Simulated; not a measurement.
# Zr3SiO8: the cell at several levels of theory, part 3 of 3

The system is Zr3SiO8 in the tetragonal host structure, a generated structure that needn't be the ground state.

Plane waves. Earlier steps stand in the parts before.

### 4 Relaxing with PBEsol

The cell of step 2 is the starting point.

input.yaml reads:

```yaml
crystal:
  lattice:
    - [3.4679373554, 0.0, 0.0]
    - [0.0, 7.1413267291, 0.0]
    - [0.0, 0.0, 5.4654403005]
  atoms:
    - { symbol: Zr, position: [0.0, 0.7428679584, -0.0095102763] }
    - { symbol: Si, position: [0.5, 0.0, 0.5246492071] }
    - { symbol: O, position: [0.5, 0.7843515114, 0.6576926126] }
    - { symbol: O, position: [0.5, 0.7347644602, 0.1768708235] }
    - { symbol: O, position: [0.0, 0.0, 0.4006979526] }
    - { symbol: O, position: [0.0, 0.0, 0.8906357892] }
    - { symbol: Zr, position: [0.0, 0.2571320416, -0.0095102763] }
    - { symbol: Zr, position: [0.5, 0.5, 0.475697458] }
    - { symbol: O, position: [0.5, 0.2156484886, 0.6576926126] }
    - { symbol: O, position: [0.5, 0.2652355398, 0.1768708235] }
    - { symbol: O, position: [0.0, 0.5, 0.2881203999] }
    - { symbol: O, position: [0.0, 0.5, 0.7700928734] }
kpoints:
  mp_grid: { grid: [6, 4, 4] }
hamiltonian:
  xc: pbesol
scf:
  occupations: { method: fermi_dirac, width: 0.02 }
relax:
  f_tol: 0.005
  cell: {}
```

The log of the run:

```text
[... 5 set-up lines as earlier in the session ...]
Functional definition: PBEsol
  exchange = pbesol_x
  correlation = pbesol_c
Crystal: 12 atoms, lattice volume = 135.355 Å³
Basis set: ecut = 420 eV, 2623 PW (Γ), exchange–correlation on 48×96×80 points (8 copies of the dense FFT grid, shifted against one another)
Bands: 56, of which v1, the nominal top of the filled ones, is band 44 counted from 1 (43 counted from 0)
[... 2 set-up lines as earlier in the session ...]
k-points: 36 of 96 (time reversal used)
[... 4 set-up lines as earlier in the session ...]
PAW frozen core: Zr, regenerated for the run's functional, and the local potential with it (the file was generated under x = pbe(κ = 0.804, μ = 0.2195149727645171), c = pbe(β = 0.06672455060314922))
PAW frozen core: Si, regenerated for the run's functional, and the local potential with it (the file was generated under x = pbe(κ = 0.804, μ = 0.2195149727645171), c = pbe(β = 0.06672455060314922))
PAW frozen core: O, regenerated for the run's functional, and the local potential with it (the file was generated under x = pbe(κ = 0.804, μ = 0.2195149727645171), c = pbe(β = 0.06672455060314922))
[... 5 set-up lines as earlier in the session ...]
Functional: x = pbesol(κ = 0.804, μ = 0.12345679012345678), c = pbesol(β = 0.046)
SCF iter   1: F=—  HF=-17511.006873 eV  |F-HF|=—  |Δ(HF+E_count)|=         —  Δρ=1.78e-2  dr2=3.69e-1  ethr=1.77e-3  ⟨swp⟩=6.4  Hψ=7863  notcnv=0  defer=14
preconditioner: auto → Resta (q_TF=auto, 2.539 Å⁻¹)  ε∞=4.3  [insulator: Δε(μ)=2.589 eV  Ē_g=15.954 eV  σ=0.020 eV  W_gap=1.00  n_scr=42 (ndim 8)  ℏωp=28.9 eV  f_vac=0.009  D(μ)=0.00/eV (n_scr^D=0)  ε∞_Penn≈4.3]
SCF iter   2: F=—  HF=-17510.920220 eV  |F-HF|=—  |Δ(HF+E_count)|=   8.67e-2  Δρ=4.56e-3  dr2=1.86e-2  ethr=4.20e-4  ⟨swp⟩=2.0  Hψ=3430  notcnv=0  defer=199
SCF iter   3: F=—  HF=-17510.917013 eV  |F-HF|=—  |Δ(HF+E_count)|=   3.21e-3  Δρ=1.83e-3  dr2=3.29e-3  ethr=2.11e-5  ⟨swp⟩=2.0  Hψ=2982  notcnv=0  defer=199
SCF iter   4: F=—  HF=-17510.916989 eV  |F-HF|=—  |Δ(HF+E_count)|=   2.41e-5  Δρ=8.13e-4  dr2=7.94e-4  ethr=3.74e-6  ⟨swp⟩=2.0  Hψ=2932  notcnv=0  defer=199
SCF iter   5: F=—  HF=-17510.916919 eV  |F-HF|=—  |Δ(HF+E_count)|=   6.96e-5  Δρ=1.82e-4  dr2=4.34e-5  ethr=9.02e-7  ⟨swp⟩=2.0  Hψ=2818  notcnv=0  defer=199
SCF iter   6: F=—  HF=-17510.916735 eV  |F-HF|=—  |Δ(HF+E_count)|=   1.84e-4  Δρ=6.40e-5  dr2=5.32e-6  ethr=4.93e-8  ⟨swp⟩=2.0  Hψ=2783  notcnv=0  defer=199
SCF iter   7: F=—  HF=-17510.916736 eV  |F-HF|=—  |Δ(HF+E_count)|=   1.32e-6  Δρ=3.95e-5  dr2=1.85e-6  ethr=6.05e-9  ⟨swp⟩=2.0  Hψ=2912  notcnv=0  defer=199
SCF iter   8: F=-17510.916737 eV  HF=-17510.916736 eV  |F-HF|=5.71e-8  |Δ(HF+E_count)|=   1.70e-8  Δρ=7.53e-6  dr2=7.14e-8  ethr=1.14e-10  ⟨swp⟩=3.0  Hψ=8165  notcnv=0
SCF 1 converged in 8 iterations: F = -17510.916737 eV  dr2 = 7.14e-8
relax step   1: F+E_penalty+E_count = -17510.91673652 eV  Δ(F+E_penalty+E_count) = +0.000e0 eV  max|allowed force component| = 8.238e-2 eV/Å  Δτ_max = 0.0000 Å  P = -6.245 GPa  Ω = 135.355 Å³  (8 SCF iters, dr2 threshold 1.00e-7 eV, accepted)
Crystal: 12 atoms, lattice volume = 129.682 Å³
Basis set: ecut = 420 eV, 2545 PW (Γ), exchange–correlation on 48×96×80 points (8 copies of the dense FFT grid, shifted against one another)
[... 2 set-up lines as earlier in the session ...]
iter 1 solved again at ethr=9.88e-5 eV; its pass at ethr=3.10e-3 eV (dr2=8.69e-2 eV) is discarded
SCF iter   1: F=—  HF=-17511.056191 eV  |F-HF|=—  |Δ(HF+E_count)|=         —  Δρ=7.35e-3  dr2=8.78e-2  ethr=9.88e-5  ⟨swp⟩=2.4  Hψ=9050  notcnv=0
preconditioner: auto → Resta (q_TF=auto, 2.558 Å⁻¹)  ε∞=4.3  [insulator: Δε(μ)=2.703 eV  Ē_g=16.322 eV  σ=0.020 eV  W_gap=1.00  n_scr=42 (ndim 8)  ℏωp=29.5 eV  f_vac=0.002  D(μ)=0.00/eV (n_scr^D=0)  ε∞_Penn≈4.3]
SCF iter   2: F=—  HF=-17511.036150 eV  |F-HF|=—  |Δ(HF+E_count)|=   2.00e-2  Δρ=2.96e-3  dr2=1.57e-2  ethr=9.88e-5  ⟨swp⟩=2.8  Hψ=3344  notcnv=0
SCF iter   3: F=—  HF=-17511.032763 eV  |F-HF|=—  |Δ(HF+E_count)|=   3.39e-3  Δρ=1.40e-3  dr2=3.69e-3  ethr=1.78e-5  ⟨swp⟩=2.4  Hψ=3351  notcnv=0  defer=24
SCF iter   4: F=—  HF=-17511.032121 eV  |F-HF|=—  |Δ(HF+E_count)|=   6.42e-4  Δρ=4.49e-4  dr2=2.73e-4  ethr=4.19e-6  ⟨swp⟩=2.0  Hψ=3146  notcnv=0  defer=24
SCF iter   5: F=—  HF=-17511.032000 eV  |F-HF|=—  |Δ(HF+E_count)|=   1.21e-4  Δρ=2.81e-4  dr2=8.23e-5  ethr=3.11e-7  ⟨swp⟩=2.0  Hψ=3221  notcnv=0  defer=24
SCF iter   6: F=—  HF=-17511.031988 eV  |F-HF|=—  |Δ(HF+E_count)|=   1.23e-5  Δρ=6.63e-5  dr2=4.46e-6  ethr=9.35e-8  ⟨swp⟩=2.0  Hψ=2866  notcnv=0  defer=24
SCF iter   7: F=-17511.031990 eV  HF=-17511.031990 eV  |F-HF|=1.54e-7  |Δ(HF+E_count)|=   2.82e-6  Δρ=2.32e-5  dr2=6.05e-7  ethr=1.36e-9  ⟨swp⟩=4.1  Hψ=6481  notcnv=0
SCF 2 converged in 7 iterations: F = -17511.031990 eV  dr2 = 6.05e-7
relax step   2: F+E_penalty+E_count = -17511.03199022 eV  Δ(F+E_penalty+E_count) = -1.153e-1 eV  max|allowed force component| = 2.876e-1 eV/Å  Δτ_max = 0.0341 Å  P = +1.617 GPa  Ω = 129.682 Å³  energy of the carried Pulay correction = +2.859e-2 eV  (7 SCF iters, dr2 threshold 1.20e-6 eV, accepted)
Crystal: 12 atoms, lattice volume = 130.380 Å³
Basis set: ecut = 420 eV, 2553 PW (Γ), exchange–correlation on 48×96×80 points (8 copies of the dense FFT grid, shifted against one another)
iter 1 solved again at ethr=6.05e-6 eV; its pass at ethr=3.10e-3 eV (dr2=5.32e-3 eV) is discarded
SCF iter   1: F=—  HF=-17511.041500 eV  |F-HF|=—  |Δ(HF+E_count)|=         —  Δρ=2.06e-3  dr2=5.39e-3  ethr=6.05e-6  ⟨swp⟩=3.5  Hψ=8944  notcnv=0
preconditioner: auto → Resta (q_TF=auto, 2.555 Å⁻¹)  ε∞=4.3  [insulator: Δε(μ)=2.790 eV  Ē_g=16.295 eV  σ=0.020 eV  W_gap=1.00  n_scr=42 (ndim 8)  ℏωp=29.4 eV  f_vac=0.006  D(μ)=0.00/eV (n_scr^D=0)  ε∞_Penn≈4.3]
SCF iter   2: F=—  HF=-17511.040647 eV  |F-HF|=—  |Δ(HF+E_count)|=   8.54e-4  Δρ=9.87e-4  dr2=9.60e-4  ethr=6.05e-6  ⟨swp⟩=2.1  Hψ=3106  notcnv=0
SCF iter   3: F=—  HF=-17511.040453 eV  |F-HF|=—  |Δ(HF+E_count)|=   1.93e-4  Δρ=4.68e-4  dr2=2.67e-4  ethr=1.09e-6  ⟨swp⟩=2.0  Hψ=2953  notcnv=0
SCF iter   4: F=—  HF=-17511.040415 eV  |F-HF|=—  |Δ(HF+E_count)|=   3.81e-5  Δρ=9.85e-5  dr2=1.43e-5  ethr=3.04e-7  ⟨swp⟩=2.0  Hψ=2692  notcnv=0
SCF iter   5: F=—  HF=-17511.040417 eV  |F-HF|=—  |Δ(HF+E_count)|=   1.68e-6  Δρ=5.93e-5  dr2=3.49e-6  ethr=1.62e-8  ⟨swp⟩=2.0  Hψ=2891  notcnv=0
SCF iter   6: F=-17511.040416 eV  HF=-17511.040416 eV  |F-HF|=5.12e-8  |Δ(HF+E_count)|=   4.59e-7  Δρ=1.60e-5  dr2=2.42e-7  ethr=1.36e-9  ⟨swp⟩=4.4  Hψ=6437  notcnv=0
SCF 3 converged in 6 iterations: F = -17511.040416 eV  dr2 = 2.42e-7
relax step   3: F+E_penalty+E_count = -17511.04041646 eV  Δ(F+E_penalty+E_count) = -8.426e-3 eV  max|allowed force component| = 1.042e-1 eV/Å  Δτ_max = 0.0180 Å  P = +0.390 GPa  Ω = 130.380 Å³  energy of the carried Pulay correction = +2.501e-2 eV  (6 SCF iters, dr2 threshold 1.20e-6 eV, accepted)
[... from here on, the SCF cycles and remarks between the steps are left out ...]
relax step   4: F+E_penalty+E_count = -17511.04273688 eV  Δ(F+E_penalty+E_count) = -2.320e-3 eV  max|allowed force component| = 7.965e-2 eV/Å  Δτ_max = 0.0074 Å  P = +0.028 GPa  Ω = 130.378 Å³  energy of the carried Pulay correction = +2.502e-2 eV  (4 SCF iters, dr2 threshold 1.20e-6 eV, accepted)
relax step   5: F+E_penalty+E_count = -17511.04536988 eV  Δ(F+E_penalty+E_count) = -2.633e-3 eV  max|allowed force component| = 4.595e-2 eV/Å  Δτ_max = 0.0098 Å  P = -0.090 GPa  Ω = 130.161 Å³  energy of the carried Pulay correction = +2.613e-2 eV  (6 SCF iters, dr2 threshold 3.97e-7 eV, accepted)
relax step   6: F+E_penalty+E_count = -17511.04675058 eV  Δ(F+E_penalty+E_count) = -1.381e-3 eV  max|allowed force component| = 4.275e-2 eV/Å  Δτ_max = 0.0070 Å  P = -0.029 GPa  Ω = 129.980 Å³  energy of the carried Pulay correction = +2.706e-2 eV  (5 SCF iters, dr2 threshold 3.04e-7 eV, accepted)
relax step   7: F+E_penalty+E_count = -17511.04713957 eV  Δ(F+E_penalty+E_count) = -3.890e-4 eV  max|allowed force component| = 5.218e-2 eV/Å  Δτ_max = 0.0090 Å  P = +0.006 GPa  Ω = 129.956 Å³  energy of the carried Pulay correction = +2.718e-2 eV  (6 SCF iters, dr2 threshold 1.14e-7 eV, accepted)
relax step   8: F+E_penalty+E_count = -17511.04761202 eV  Δ(F+E_penalty+E_count) = -4.724e-4 eV  max|allowed force component| = 2.018e-2 eV/Å  Δτ_max = 0.0071 Å  P = -0.037 GPa  Ω = 129.923 Å³  energy of the carried Pulay correction = +2.735e-2 eV  (6 SCF iters, dr2 threshold 1.70e-7 eV, accepted)
relax step   9: F+E_penalty+E_count = -17511.04788917 eV  Δ(F+E_penalty+E_count) = -2.772e-4 eV  max|allowed force component| = 1.953e-2 eV/Å  Δτ_max = 0.0079 Å  P = -0.054 GPa  Ω = 129.901 Å³  energy of the carried Pulay correction = +2.746e-2 eV  (6 SCF iters, dr2 threshold 2.63e-8 eV, accepted)
relax step  10: F+E_penalty+E_count = -17511.04860175 eV  Δ(F+E_penalty+E_count) = -7.126e-4 eV  max|allowed force component| = 1.527e-2 eV/Å  Δτ_max = 0.0122 Å  P = +0.059 GPa  Ω = 129.778 Å³  energy of the carried Pulay correction = +2.809e-2 eV  (7 SCF iters, dr2 threshold 2.38e-8 eV, accepted)
relax step  11: F+E_penalty+E_count = -17511.04849630 eV  Δ(F+E_penalty+E_count) = +1.055e-4 eV  max|allowed force component| = 1.157e-2 eV/Å  Δτ_max = 0.0014 Å  P = +0.001 GPa  Ω = 129.806 Å³  energy of the carried Pulay correction = +2.795e-2 eV  (5 SCF iters, dr2 threshold 2.35e-8 eV, accepted)
relax step  12: F+E_penalty+E_count = -17511.04847849 eV  Δ(F+E_penalty+E_count) = +1.781e-5 eV  max|allowed force component| = 2.209e-3 eV/Å  Δτ_max = 0.0006 Å  P = -0.003 GPa  Ω = 129.811 Å³  energy of the carried Pulay correction = +2.793e-2 eV  (4 SCF iters, dr2 threshold 8.36e-9 eV, accepted)
relax step  13: F+E_penalty+E_count = -17511.02644577 eV  Δ(F+E_penalty+E_count) = +2.203e-2 eV  max|allowed force component| = 4.267e-3 eV/Å  Δτ_max = 0.0000 Å  P = -0.309 GPa  Ω = 129.811 Å³  stress off target by 3.64e-1 GPa  SCF on the basis re-selected at this cell (its energy is not comparable with the rows above)  (7 SCF iters)
relax step  14: F+E_penalty+E_count = -17511.02898075 eV  Δ(F+E_penalty+E_count) = -2.535e-3 eV  max|allowed force component| = 2.281e-2 eV/Å  Δτ_max = 0.0186 Å  P = +0.022 GPa  Ω = 129.374 Å³  energy of the carried Pulay correction = +2.179e-3 eV  (6 SCF iters, dr2 threshold 3.31e-7 eV, accepted)
relax step  15: F+E_penalty+E_count = -17511.02877877 eV  Δ(F+E_penalty+E_count) = +2.020e-4 eV  max|allowed force component| = 8.490e-3 eV/Å  Δτ_max = 0.0045 Å  P = +0.025 GPa  Ω = 129.431 Å³  energy of the carried Pulay correction = +1.889e-3 eV  (6 SCF iters, dr2 threshold 3.25e-8 eV, accepted)
relax step  16: F+E_penalty+E_count = -17511.02869852 eV  Δ(F+E_penalty+E_count) = +8.026e-5 eV  max|allowed force component| = 1.148e-3 eV/Å  Δτ_max = 0.0005 Å  P = +0.001 GPa  Ω = 129.449 Å³  energy of the carried Pulay correction = +1.802e-3 eV  (5 SCF iters, dr2 threshold 8.96e-9 eV, accepted)
iter 1 solved again at ethr=6.11e-8 eV; its pass at ethr=3.10e-3 eV (dr2=5.38e-5 eV) is discarded
SCF iter   1: F=—  HF=-17511.026756 eV  |F-HF|=—  |Δ(HF+E_count)|=         —  Δρ=4.15e-5  dr2=2.23e-7  ethr=6.11e-8  ⟨swp⟩=3.4  Hψ=14162  notcnv=0
SCF iter   2: F=—  HF=-17511.026921 eV  |F-HF|=—  |Δ(HF+E_count)|=   1.65e-4  Δρ=2.09e-5  dr2=5.85e-8  ethr=2.53e-10  ⟨swp⟩=2.0  Hψ=3463  notcnv=0
SCF iter   3: F=—  HF=-17511.026922 eV  |F-HF|=—  |Δ(HF+E_count)|=   6.47e-7  Δρ=4.67e-6  dr2=1.16e-8  ethr=6.64e-11  ⟨swp⟩=2.0  Hψ=2955  notcnv=0
SCF iter   4: F=—  HF=-17511.026922 eV  |F-HF|=—  |Δ(HF+E_count)|=   1.34e-8  Δρ=8.13e-7  dr2=3.80e-10  ethr=1.31e-11  ⟨swp⟩=2.0  Hψ=2986  notcnv=0
SCF iter   5: F=-17511.026922 eV  HF=-17511.026922 eV  |F-HF|=1.46e-11  |Δ(HF+E_count)|=  2.55e-11  Δρ=2.74e-7  dr2=3.50e-11  ethr=1.00e-12  ⟨swp⟩=4.5  Hψ=6418  notcnv=0
SCF 17 converged in 5 iterations: F = -17511.026922 eV  dr2 = 3.50e-11
relax step  17: F+E_penalty+E_count = -17511.02692189 eV  Δ(F+E_penalty+E_count) = +1.777e-3 eV  max|allowed force component| = 1.243e-3 eV/Å  Δτ_max = 0.0000 Å  P = -0.011 GPa  Ω = 129.449 Å³  stress off target by 3.31e-2 GPa  SCF on the basis re-selected at this cell (its energy is not comparable with the rows above)  (5 SCF iters)
basis re-selected at this cell: Δ(F+E_penalty+E_count) = +1.777e-3 eV, ΔP = -0.013 GPa vs the last step (what re-selecting the basis moved, of the pressure what is left beyond the Pulay correction that the steps carried, after the strain that the cell walked since its last selection, with what the two solves' SCF thresholds leave and, on support functions, any second-order correction that the steps lacked; it is no measure of the basis error at this ecutwfc). This SCF's stress stands 3.31e-2 GPa from its target on what of the cell is left free (relax.cell.stress_tol is 5.00e-2 GPa) and its largest allowed force component is 1.24e-3 eV/Å (relax.f_tol is 5.00e-3 eV/Å): within both
SCF converged after 5 iterations
Free energy (F): -17511.026922 eV
Harris-Foulkes:  -17511.026922 eV  (|F-HF|=1.46e-11)
Internal energy: -17511.026922 eV  (E = F + TS)
E sigma→0 (E₀):  -17511.026922 eV
Fermi energy:    11.894937 eV
--- Per-component energies (eV) ---
  E_band       = -237.060071
  E_kinetic    = 2459.778517
  E_local      = -4424.612101  (includes V_loc(G=0)·N_el)
  E_nonlocal   = 640.593692
  E_hartree    = 1496.628042
  E_xc         = -1127.210664
  E_vxc        = -1377.064923  (∫ρ·V_xc dr)
  E_paw        = -10415.349720  (= ΣΔE_a)
  E_vpaw       = -529.030965  (= ΣTr[D̂ρ^β])
  E_aug_tail   = 0.019796  (compensation charges beyond the density's cutoff)
  E_ewald      = -6141.685508
  E_core_change = 0.811025  (= ΣΔE_core)
  E_smearing   = -0.000000  (= −TS)
  E_closure    = 0.000000  (closes the sum)
  Σ components = -17511.026922   (vs F -17511.026922, Δ=0.00e0)
--- Forces (eV/Å), atoms counted from 1 ---
  atom   1  Zr     0.00000000     0.00001044     0.00046145
  atom   2  Si     0.00000000     0.00000000     0.00042131
  atom   3  O      0.00000000     0.00124268    -0.00059339
  atom   4  O     -0.00000000    -0.00024174    -0.00001073
  atom   5  O      0.00000000     0.00000000     0.00089378
  atom   6  O      0.00000000     0.00000000    -0.00056847
  atom   7  Zr     0.00000000    -0.00001044     0.00046145
  atom   8  Zr     0.00000000     0.00000000    -0.00007287
  atom   9  O      0.00000000    -0.00124268    -0.00059339
  atom  10  O     -0.00000000     0.00024174    -0.00001073
  atom  11  O      0.00000000     0.00000000    -0.00018386
  atom  12  O      0.00000000     0.00000000    -0.00020612
  max |Σ_I F_I| component: 1.57e-6 eV/Å
--- Stress (GPa, compression-positive) ---
        0.019223       0.000000       0.000000
        0.000000      -0.033094       0.000000
        0.000000       0.000000      -0.020492
  P = ⅓ Tr σ = -0.0115 GPa (-0.115 kbar)
--- Band table (eV; the first three rows and the last of 36) ---
  k-point 0: bands = ["-37.5231", "-36.7456", "-36.7193", "-15.9577", "-15.6493", "-15.6232", "-15.5510", "-15.0622", "-15.0422", "-14.8819", "-14.8211", "-14.7974", "-8.1922", "-6.9736", "-6.8350", "-6.0797", "-5.9894", "-5.9255", "-5.8679", "-4.9851", "4.4577", "4.7653", "5.1456", "5.3632", "5.5015", "5.5551", "6.1097", "6.3660", "6.4907", "7.1409", "7.6173", "7.7161", "7.8362", "8.4400", "8.6044", "8.6494", "8.6660", "8.6905", "9.0297", "9.2466", "9.4957", "9.9523", "10.1145", "10.5184", "13.2382", "14.4613", "14.8400", "15.1049", "15.4294", "15.5880", "16.0922", "16.2481", "17.0711", "17.0977", "17.6557", "17.9220"]
  k-point 1: bands = ["-37.5228", "-36.7460", "-36.7193", "-15.9724", "-15.6748", "-15.5637", "-15.5490", "-15.0992", "-15.0355", "-14.8799", "-14.8234", "-14.7973", "-8.0193", "-7.0200", "-6.7795", "-6.3231", "-6.0360", "-6.0068", "-5.7961", "-4.9251", "4.5362", "4.9953", "5.3331", "5.3684", "5.7844", "5.7888", "6.0585", "6.5196", "6.6733", "6.9619", "7.1648", "7.6855", "8.0150", "8.1333", "8.2505", "8.5872", "8.7060", "8.8054", "8.8894", "8.9171", "9.5191", "9.9846", "10.0060", "10.1474", "13.4841", "14.5188", "14.8100", "15.1050", "15.2755", "15.8350", "15.9108", "16.5089", "16.8428", "17.2681", "18.1934", "18.3932"]
  k-point 2: bands = ["-37.5225", "-36.7463", "-36.7193", "-15.9838", "-15.6982", "-15.5469", "-15.4927", "-15.1705", "-15.0113", "-14.8775", "-14.8256", "-14.7972", "-7.8076", "-6.9430", "-6.7579", "-6.7099", "-6.1020", "-5.9940", "-5.7699", "-4.8786", "4.6303", "5.2951", "5.3426", "5.6728", "5.8116", "5.8402", "6.3982", "6.8243", "7.0603", "7.0749", "7.1251", "7.3429", "7.3908", "7.7242", "7.7385", "8.0184", "8.8214", "8.9350", "9.0486", "9.0803", "9.4210", "9.5127", "10.0115", "10.1755", "13.7372", "14.6013", "14.7432", "15.0914", "15.0937", "15.7339", "16.0089", "16.8236", "16.8618", "17.3611", "18.3368", "18.7386"]
  k-point 35: bands = ["-37.4935", "-36.7045", "-36.7024", "-16.2483", "-15.8095", "-15.6391", "-15.4576", "-15.3595", "-15.3506", "-15.1889", "-14.9308", "-14.8811", "-7.0875", "-6.9217", "-6.5274", "-6.4092", "-5.8412", "-5.4823", "-5.3650", "-5.1160", "2.7880", "5.1120", "5.3900", "5.7712", "6.0249", "6.0590", "6.3011", "6.5716", "7.0965", "7.2458", "7.2620", "7.3513", "7.4563", "7.8792", "8.1884", "8.6363", "8.9275", "8.9492", "8.9726", "9.0696", "9.1568", "9.6478", "9.9520", "10.0098", "14.8086", "14.8142", "15.0789", "15.5187", "15.7600", "15.9649", "16.1211", "16.5005", "16.5467", "16.9821", "17.5400", "17.8015"]
--- Relaxed structure (15 steps of the walk, 15 accepted, 2 SCFs on fresh bases) ---
  F+E_penalty+E_count = -17511.02692189 eV   max|allowed force component| = 1.243e-3 eV/Å   (the final SCF, on the basis selected at the relaxed cell)
  cell:  # Å, volume = 129.4487 Å³
    - [3.456656796379256, 0.0, 0.0]
    - [0.0, 7.012598454221492, 0.0]
    - [0.0, 0.0, 5.340260341340475]
  atoms:
    - { symbol: Zr, position: [1.880101819719553e-35, 0.7451838209749726, -0.0047551032945635265] }
    - { symbol: Si, position: [0.49999999999999994, 1.644725690451623e-20, 0.515028285494771] }
    - { symbol: O, position: [0.49999999999999994, 0.783243612910157, 0.6609065882524435] }
    - { symbol: O, position: [0.49999999999999994, 0.7422467850802323, 0.18601056996449006] }
    - { symbol: O, position: [4.9171893746511394e-36, 1.644725690451623e-20, 0.3870082665317157] }
    - { symbol: O, position: [4.9171893746511394e-36, 1.644725690451623e-20, 0.8741924059968239] }
    - { symbol: Zr, position: [1.880101819719553e-35, 0.2548161790250271, -0.0047551032945635265] }
    - { symbol: Zr, position: [0.49999999999999994, 0.49999999999999994, 0.48053051146742837] }
    - { symbol: O, position: [0.49999999999999994, 0.21675638708984288, 0.6609065882524435] }
    - { symbol: O, position: [0.49999999999999994, 0.25775321491976755, 0.18601056996449006] }
    - { symbol: O, position: [4.9171893746511394e-36, 0.49999999999999994, 0.28634192100255595] }
    - { symbol: O, position: [4.9171893746511394e-36, 0.49999999999999994, 0.7725744994619639] }
```

Run time: 54 s. Hardware: 1 × NVIDIA H100 80GB HBM3 with 2 threads of AMD EPYC 7R13 (Zen 3), shared host; peak host memory 1.2 GiB.

The steps:

```csv
step,energy change (meV/atom),largest force (eV/Å),pressure (GPa),volume (Å³/atom)
1,0.0,0.0824,-6.25,11.280
2,-9.6,0.2876,1.62,10.807
3,-10.3,0.1042,0.39,10.865
4,-10.5,0.0796,0.03,10.865
5,-10.7,0.0460,-0.09,10.847
6,-10.8,0.0427,-0.03,10.832
7,-10.9,0.0522,0.01,10.830
8,-10.9,0.0202,-0.04,10.827
9,-10.9,0.0195,-0.05,10.825
10,-11.0,0.0153,0.06,10.815
11,-11.0,0.0116,0.00,10.817
12,-11.0,0.0022,0.00,10.818
13,-9.1,0.0043,-0.31,10.818
14,-9.4,0.0228,0.02,10.781
15,-9.3,0.0085,0.02,10.786
16,-9.3,0.0011,0.00,10.787
17,-9.2,0.0012,-0.01,10.787
```

Steps 13, 17 solve the same cell on a plane-wave basis chosen anew, so the energy can jump there without a move.

The table lists every geometry solved, with passes on a fresh basis, whose energies don't compare exactly with the rows above.

|  | before | after | change |
| --- | --- | --- | --- |
| a (Å) | 3.468 | 3.457 | -0.33 % |
| b (Å) | 7.141 | 7.013 | -1.80 % |
| c (Å) | 5.465 | 5.340 | -2.29 % |
| volume (Å³/atom) | 11.280 | 10.787 | -4.36 % |
| shortest distance (Å) | 1.703 | 1.708 | +0.29 % |
| space group | Pmm2 | Pmm2 | same |

### 5 All levels compared

What follows sums up all 3 parts.

```
 level  a (Å)  b (Å)  c (Å)  volume (Å³/atom)  space group  SCF geometries
   PBE  3.468  7.141  5.465            11.280         Pmm2              25
r2SCAN  3.424  7.152  5.410            11.040         Pmm2              13
PBEsol  3.457  7.013  5.340            10.787         Pmm2              17
```

From the start to the first minimum the volume moved by +14.2 %. PBEsol gives the smallest cell and PBE the largest; they differ by 4.6 % in volume, a mean of 1.5 % in length. The meshes differ: PBE 6×4×6, r2SCAN 6×4×4, PBEsol 6×4×4.
